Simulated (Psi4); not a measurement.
# B2O2 (SMILES O=BB=O): M06-L/aug-cc-pVDZ

What is the vertical electron affinity of B2O2 at M06-L/aug-cc-pVDZ? 

The calculation is run with Psi4 1.11.

1 further run of the same task is left out (it didn't finish).

## Step 1: Starting point

The species is B2O2 (4 atoms), meant as a singlet with charge 0. SMILES: `O=BB=O`. The shape is that of a PBE0-D4/def2-TZVP optimisation.

Bond lengths: O1–B2 1.197 Å, B2–B3 1.640 Å, B3–O4 1.197 Å. Angles: O1–B2–B3 180.0°, B2–B3–O4 180.0°.

## Step 2: Energy and forces at M06-L/aug-cc-pVDZ

b2o2.py

```python
import psi4

psi4.set_memory('1600 MB')
psi4.set_num_threads(1)
psi4.core.set_output_file('psi4.out', False)

mol = psi4.geometry("""
O     -0.743090     0.459760     1.817650
B     -0.302300     0.187070     0.739120
B      0.302150    -0.186920    -0.739220
O      0.743230    -0.459920    -1.817550
symmetry c1
""")

psi4.set_options({
    'basis': 'aug-cc-pVDZ',
    'puream': True,
    'e_convergence': 1e-09,
    'd_convergence': 1e-08,
    'scf_type': 'pk',
    'dft_radial_points': 99,
    'dft_spherical_points': 590,
})

result, w = psi4.gradient("M06-L", return_wfn=True)
print('gradient / Eh bohr^-1')
print(result.np.round(6))
print(f'energy = {w.energy():.10f} Eh')
```

On the command line:

```
$ python b2o2.py
```

psi4.out:

```text
[...]
  Running in c1 symmetry.
[...]
  Nuclear repulsion =   66.762222931000380
[...]
  Multiplicity = 1
[...]
  Nalpha       = 13
  Nbeta        = 13
[...]
    Number of basis functions: 92
[...]
   @RKS iter   1:  -199.88077695256891   -6.59063e-01   1.07098e-02 DIIS/ADIIS
[...]
   @RKS iter  10:  -200.23912124136072   -4.82316e-11   6.30405e-09 DIIS
[...]
    Orbital Energies [Eh]
    ---------------------
    Doubly Occupied:
       1A    -19.016518     2A    -19.016512     3A     -6.711030
       4A     -6.710750     5A     -1.002355     6A     -1.001751
       7A     -0.503333     8A     -0.413413     9A     -0.398944
      10A     -0.372385    11A     -0.372385    12A     -0.352532
      13A     -0.352532
[...]
  @RKS Final Energy:  -200.23912124136072
   => Energetics <=
    Nuclear Repulsion Energy =             66.7622229310003803
    One-Electron Energy =                -405.1340533042099423
    Two-Electron Energy =                 163.4220002465854691
    DFT Exchange-Correlation Energy =     -25.2892911147366384
    Empirical Dispersion Energy =           0.0000000000000000
    VV10 Nonlocal Energy =                  0.0000000000000000
    Total Energy =                       -200.2391212413607207
[...]
 Multipole Moments:
 ------------------------------------------------------------------------------------
     Multipole            Electronic (a.u.)      Nuclear  (a.u.)        Total (a.u.)
 ------------------------------------------------------------------------------------
 L = 1.  Multiply by 2.5417464519 to convert [e a0] to [Debye]
 Dipole X            :         -0.0004083            0.0001644           -0.0002439
 Dipole Y            :          0.0004367           -0.0001757            0.0002610
 Dipole Z            :         -0.0002830            0.0001134           -0.0001697
 Magnitude           :                                                    0.0003955
[...]
  -Total Gradient:
     Atom            X                  Y                   Z
    ------   -----------------  -----------------  -----------------
       1        0.004626581395    -0.002862776085    -0.011310440324
       2       -0.006749758858     0.004175279198     0.016502865638
       3        0.006748449437    -0.004173067690    -0.016509422624
       4       -0.004625256651     0.002860549423     0.011316999348
[...]
```

The script printed:

```text
gradient / Eh bohr^-1
[[ 0.004627 -0.002863 -0.01131 ]
 [-0.00675   0.004175  0.016503]
 [ 0.006748 -0.004173 -0.016509]
 [-0.004625  0.002861  0.011317]]
energy = -200.2391212414 Eh
```

Run time: 33 s. Hardware: 1 thread of AMD EPYC 9R14 (Zen 4), shared host; peak memory 0.83 GiB.

## Step 3: The doublet anion

job.in

```
memory 1.6 GB

molecule {
  -1 2
  O     -0.743090     0.459760     1.817650
  B     -0.302300     0.187070     0.739120
  B      0.302150    -0.186920    -0.739220
  O      0.743230    -0.459920    -1.817550
  symmetry c1
  no_reorient
  no_com
}

set globals {
  reference            uks
  puream               true
  e_convergence        1e-09
  d_convergence        1e-08
  scf_type             pk
  dft_radial_points    99
  dft_spherical_points 590
  maxiter              100
}

energy_value, wavefunction = gradient("m06-l/aug-cc-pVDZ", return_wfn=True)
oeprop(wavefunction, "QUADRUPOLE", "DIPOLE", "LOWDIN_CHARGES")
```

On the command line:

```
$ psi4 -i job.in -o job.out -n 1
```

job.out, cut to the lines that bear on the results:

```text
[...]
  Running in c1 symmetry.
[...]
  Nuclear repulsion =   66.762222931000380
[...]
  Multiplicity = 2
[...]
  Nalpha       = 14
  Nbeta        = 13
[...]
    Number of basis functions: 92
[...]
   @UKS iter   1:  -199.77590534887310   -5.54191e-01   1.14669e-02 DIIS/ADIIS
[...]
   @UKS iter  44:  -200.23833100790247   -5.07612e-11   8.86592e-09 DIIS
[...]
   @S^2 Observed:                7.513432541E-01
[...]
  @UKS Final Energy:  -200.23833100790247
   => Energetics <=
    Nuclear Repulsion Energy =             66.7622229310003803
    One-Electron Energy =                -411.0976386736049903
    Two-Electron Energy =                 169.6131167110893614
    DFT Exchange-Correlation Energy =     -25.5160319763872323
    Empirical Dispersion Energy =           0.0000000000000000
    VV10 Nonlocal Energy =                  0.0000000000000000
    Total Energy =                       -200.2383310079024739
[...]
  -Total Gradient:
     Atom            X                  Y                   Z
    ------   -----------------  -----------------  -----------------
       1        0.026236210472    -0.016232425481    -0.064185346848
       2       -0.032561291533     0.020146129161     0.079656977978
       3        0.032573289663    -0.020158243910    -0.079654324076
       4       -0.026248202059     0.016244532103     0.064182689177
[...]
 Multipole Moments:
 ------------------------------------------------------------------------------------
     Multipole            Electronic (a.u.)      Nuclear  (a.u.)        Total (a.u.)
 ------------------------------------------------------------------------------------
 L = 1.  Multiply by 2.5417464519 to convert [e a0] to [Debye]
 Dipole X            :         -0.0007936            0.0006992           -0.0000944
 Dipole Y            :          0.0010565           -0.0010016            0.0000549
 Dipole Z            :         -0.0006252            0.0005669           -0.0000583
 Magnitude           :                                                    0.0001238
 L = 2.  Multiply by 1.3450342976 to convert [e a0^2] to [Debye ang]
 Quadrupole XX       :        -59.7753152           34.8178400          -24.9574752
 Quadrupole XY       :         18.8335195          -21.5438802           -2.7103607
[...]
```

Run time: 2.6 min. Hardware: 1 thread of AMD EPYC 9R14 (Zen 4), shared host; peak memory 0.82 GiB.

## Step 4: Outcome

At M06-L/aug-cc-pVDZ:

| quantity | value |
| --- | --- |
| singlet B2O2: total energy | -200.23912 Eh |
| singlet B2O2: dipole moment | 0.00 D |
| singlet B2O2: HOMO energy | -9.59 eV |
| singlet B2O2: LUMO energy | -2.92 eV |
| singlet B2O2: HOMO–LUMO gap | 6.67 eV |
| singlet B2O2: largest force on an atom | 0.942 eV/Å |
| doublet anion: total energy | -200.23833 Eh |
| doublet anion: HOMO energy (highest over α and β) | 2.39 eV |
| doublet anion: LUMO energy (lowest over α and β) | 2.98 eV |
| doublet anion: ⟨S²⟩ | 0.751 |
| doublet anion: largest force on an atom | 4.545 eV/Å |
| vertical electron affinity (to the doublet anion) | -0.022 eV |

In words: The anion lies 0.02 eV (0.5 kcal/mol) above the neutral: the electron isn't bound at this level, and such a value depends on the basis. The largest force (singlet B2O2) is 0.94 eV/Å: the shape isn't a stationary point for this species at this level. The HOMO (doublet anion) lies at positive energy, 2.39 eV, as semi-local functionals often give for anions; only total energies tell whether the electron is bound.
